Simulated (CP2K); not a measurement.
**GFN2-xTB run of AlB2SiNH8 (SMILES BB[SiH2][AlH][NH2])**

Aim: the vertical electron affinity of AlB2SiNH8 at GFN2-xTB, from 2 runs. 

Program for the calculation: CP2K 2026.2.

4 further runs of the same task are left out: 1 that didn't finish, 3 set aside as unsound or not needed.

## Step 1: The system as given

AlB2SiNH8: 13 atoms, total charge 0, spin state singlet. As SMILES, `BB[SiH2][AlH][NH2]`. The shape comes from a force field and isn't a relaxed structure. This is one conformer, not always the lowest.

Bond lengths: B1–B2 1.623 Å, B2–Si3 1.921 Å, Si3–Al4 2.313 Å, Al4–N5 1.913 Å, B1–H6 1.187 Å, B1–H7 1.192 Å, B2–H8 1.210 Å, Si3–H9 1.501 Å, Si3–H10 1.499 Å, Al4–H11 1.659 Å, N5–H12 1.024 Å, N5–H13 1.053 Å. Some angles: B1–B2–Si3 119.9°, B2–Si3–Al4 111.8°, Si3–Al4–N5 120.8°, B1–B2–H8 121.5°, Si3–B2–H8 118.6°, B2–B1–H6 121.2°, B2–B1–H7 119.7°, B2–Si3–H9 111.7°, B2–Si3–H10 110.1°, Al4–Si3–H9 109.4°.

## Step 2: Energy and gradient at GFN2-xTB

The input, molecule.xyz:

```xyz
13

B     -1.144500    -2.012200    -1.033800
B      0.356800    -1.397500    -0.995300
Si     1.023000    -0.601000     0.620400
Al    -0.157400     1.304500     1.190200
N     -0.374900     2.733700    -0.062100
H     -1.611600    -2.432000    -2.041200
H     -1.858700    -1.887300    -0.087800
H      1.086900    -1.452900    -1.958000
H      0.995600    -1.567700     1.768800
H      2.453900    -0.193200     0.441700
H     -0.996700     1.363700     2.620000
H      0.243600     2.506000    -0.846400
H      0.004600     3.601300     0.398300
```

The input, run.inp:

```
&force_eval
 method Quickstep
 &dft
  charge 0
  multiplicity 1
  # Quickstep
  &qs
   method XTB
   eps_default 1.0E-10
   &xtb
    gfn_type TBLITE
    &tblite
     method GFN2
    &end
    check_atomic_charges F
   &end
  &end
  &poisson
   periodic NONE
   poisson_solver ANALYTIC
  &end
  &scf
   scf_guess ATOMIC
   eps_scf 1.0E-06
   max_scf 150
   added_mos 8
   &diagonalization
    algorithm STANDARD
   &end
   &mixing
    method DIRECT_P_MIXING
    alpha 0.4
   &end
   &smear ON
    method FERMI_DIRAC
    electronic_temperature [K] 300
   &end
  &end
  &print
   &moments
    periodic F
    reference COM
    max_moment 1
   &end
   &mo ON
    energies T
    occupation_numbers T
    ndigits 6
    &each
     qs_scf 0
    &end
    add_last NUMERIC
   &end
   &hirshfeld OFF
   &end
  &end
 &end
 &subsys
  # box in angstrom
  &cell
   abc [angstrom] 14.3 16 14.7
   periodic NONE
  &end
  &topology
   coord_file_name molecule.xyz
   coord_file_format XYZ
   &center_coordinates
   &end
  &end
 &end
 &print
  &forces ON
  &end
 &end
&end

&global
 project_name run
 run_type ENERGY_FORCE
 print_level MEDIUM
&end
```

The run is started by

```sh
$ OMP_NUM_THREADS=1 cp2k.psmp -i run.inp > run.out 2>&1
```

Output:

```text
CP2K| version string:                                       CP2K version 2026.2
[...]
 GLOBAL| Method name                                                        CP2K
[...]
 GLOBAL| Run type                                                   ENERGY_FORCE
[...]
                             - Atoms:                                         13
[...]
                             - Spherical basis functions:                     38
[...]
 Number of electrons:                                                         26
[...]
  *** SCF run converged in    30 steps ***
[...]
  Fermi energy:                                                -0.32728972228463
[...]
 TB_DIPOLE| Moment [Debye]          1.88840159       0.35614697      -0.36771716
 TB_DIPOLE| Derivative [a.u.]       0.00000000       0.00000000       0.00000000
[...]
 ENERGY| Total FORCE_EVAL ( QS ) energy [hartree]            -12.177231268347903
 FORCES| Atomic forces [hartree/bohr]
 FORCES|   Atom     x               y               z               |f|
 FORCES|      1 -1.89571819E-02 -8.71693216E-05 -3.97328417E-03   1.93692884E-02
 FORCES|      2  2.14684818E-02 -3.33343012E-03 -1.43370307E-02   2.60299427E-02
 FORCES|      3  2.07361670E-02 -2.56741627E-02 -3.53266673E-03   3.31908268E-02
 FORCES|      4 -3.20003988E-02  4.22083488E-02  1.88526713E-04   5.29679693E-02
 FORCES|      5  2.12259755E-02 -1.14984114E-02  3.62237708E-02   4.35306451E-02
 FORCES|      6 -2.14973970E-03 -2.53245605E-03  7.95053005E-03   8.61659112E-03
 FORCES|      7 -4.64657483E-04 -3.39884802E-03 -6.40820393E-03   7.26864169E-03
 FORCES|      8 -8.15550236E-03  5.06146495E-03  8.09030333E-03   1.25532328E-02
 FORCES|      9  1.81612112E-03  4.09686718E-03 -3.07211325E-04   4.49188106E-03
 FORCES|     10  2.83561179E-03 -7.95505258E-05  5.40387441E-03   6.10318615E-03
 FORCES|     11  7.53524321E-03  1.39246556E-03 -1.22919905E-02   1.44848846E-02
 FORCES|     12 -3.35919590E-03  7.42042462E-03 -1.18784424E-03   8.23151703E-03
 FORCES|     13 -1.05309243E-02 -1.35755431E-02 -1.58187737E-02   2.33544286E-02
[...]
```

Wall time 0.53 s (1 thread of Arm Neoverse N1, shared host); peak memory 0.14 GiB.

## Step 3: The doublet anion

molecule.xyz is that of step 2.

The input, gas.inp:

```
&FORCE_EVAL
  METHOD Quickstep
  &DFT
    CHARGE -1
    MULTIPLICITY 2
    UKS T
    &QS
      METHOD XTB
      EPS_DEFAULT 1.0E-10
      &XTB
        GFN_TYPE TBLITE
        &TBLITE
          METHOD GFN2
        &END
        CHECK_ATOMIC_CHARGES F
      &END
    &END
    &POISSON
      PERIODIC NONE
      POISSON_SOLVER ANALYTIC
    &END
    &SCF
      SCF_GUESS ATOMIC
      EPS_SCF 1.0E-06
      MAX_SCF 150
      ADDED_MOS 4
      &DIAGONALIZATION
        ALGORITHM STANDARD
      &END
      &MIXING
        METHOD DIRECT_P_MIXING
        ALPHA 0.4
      &END
      &SMEAR ON
        METHOD FERMI_DIRAC
        ELECTRONIC_TEMPERATURE [K] 300
      &END
    &END
    &PRINT
      &MOMENTS
        PERIODIC F
        REFERENCE COM
        MAX_MOMENT 1
      &END
      &MO ON
        ENERGIES T
        OCCUPATION_NUMBERS T
        NDIGITS 6
        &EACH
          QS_SCF 0
        &END
        ADD_LAST NUMERIC
      &END
      &HIRSHFELD OFF
      &END
    &END
  &END
  &SUBSYS
    &CELL
      ABC 14.3 16 14.7
      PERIODIC NONE
    &END
    &TOPOLOGY
      COORD_FILE_NAME molecule.xyz
      COORD_FILE_FORMAT XYZ
      &CENTER_COORDINATES
      &END
    &END
  &END
  &PRINT
    &FORCES ON
    &END
  &END
&END

&GLOBAL
  PROJECT_NAME gas
  RUN_TYPE ENERGY_FORCE
  PRINT_LEVEL MEDIUM
&END
```

The run is started by

```sh
$ OMP_NUM_THREADS=1 cp2k.psmp -i gas.inp > gas.out 2>&1
```

Output:

```text
CP2K| version string:                                       CP2K version 2026.2
[...]
 GLOBAL| Method name                                                        CP2K
[...]
 GLOBAL| Run type                                                   ENERGY_FORCE
[...]
                             - Atoms:                                         13
[...]
                             - Spherical basis functions:                     38
[...]
 Number of electrons:                                                         14
[...]
  *** SCF run converged in    25 steps ***
[...]
  Fermi energy:                                                -0.08142021453746
[...]
 TB_DIPOLE| Moment [Debye]          2.66690853       4.38985223       1.26592582
 TB_DIPOLE| Derivative [a.u.]       0.00000000       0.00000000       0.00000000
[...]
 ENERGY| Total FORCE_EVAL ( QS ) energy [hartree]            -12.379281445286525
 FORCES| Atomic forces [hartree/bohr]
 FORCES|   Atom     x               y               z               |f|
 FORCES|      1  1.88228801E-02  1.38651506E-02 -2.76799740E-03   2.35415595E-02
 FORCES|      2 -1.17211303E-02 -1.34463756E-02 -1.25532491E-02   2.18122437E-02
 FORCES|      3  7.64834257E-03 -1.81232722E-02 -1.22478067E-02   2.31723738E-02
 FORCES|      4 -1.43492971E-02  2.15738335E-02 -7.97908700E-04   2.59223702E-02
 FORCES|      5  1.40467229E-02  2.26183328E-04  2.82012938E-02   3.15067383E-02
 FORCES|      6 -8.57038833E-03 -6.60901992E-03 -9.77974618E-04   1.08667905E-02
 FORCES|      7 -8.65822414E-03 -3.10849966E-03  1.78866790E-03   9.37160329E-03
 FORCES|      8  1.05026459E-03  2.64686208E-03  5.72475748E-04   2.90459345E-03
 FORCES|      9  5.50077171E-03  2.14482752E-03  7.65956434E-03   9.67097205E-03
 FORCES|     10  9.72791158E-03  1.86656854E-03  7.94752751E-03   1.26995880E-02
 FORCES|     11 -1.37193287E-03  7.32491271E-03 -3.32102951E-03   8.15878563E-03
 FORCES|     12 -3.71426449E-03  5.34294708E-03  1.93258667E-03   6.78805830E-03
 FORCES|     13 -8.41165621E-03 -1.37041180E-02 -1.54361500E-02   2.22897631E-02
[...]
```

It took 0.59 s on 1 thread of Arm Neoverse N1, shared host; peak memory 0.14 GiB.

## Step 4: What came out

At GFN2-xTB:

| quantity | value |
| --- | --- |
| singlet AlB2SiNH8: total energy | -12.17723 Eh |
| singlet AlB2SiNH8: dipole moment (from atomic charges alone) | 1.96 D |
| singlet AlB2SiNH8: HOMO energy | -9.35 eV |
| singlet AlB2SiNH8: LUMO energy | -8.46 eV |
| singlet AlB2SiNH8: HOMO–LUMO gap | 0.89 eV |
| singlet AlB2SiNH8: largest force on an atom | 2.724 eV/Å |
| doublet anion: total energy | -12.37928 Eh |
| doublet anion: HOMO energy (highest over α and β) | -2.44 eV |
| doublet anion: LUMO energy (lowest over α and β) | -1.99 eV |
| doublet anion: largest force on an atom | 1.620 eV/Å |
| vertical electron affinity (to the doublet anion) | 5.498 eV |

**Reading.** At fixed nuclei the extra electron is bound by 5.50 eV (530 kJ/mol). The largest force (singlet AlB2SiNH8) is 2.72 eV/Å: the shape isn't a stationary point for this species at this level. A minimal valence basis can't be trusted even for the sign of an electron affinity. xTB total energies overstate such differences by several eV unless an empirical shift is taken off; none is applied here. The dipole (singlet AlB2SiNH8) comes from point charges on the atoms alone, without atomic dipoles, so it is partial.
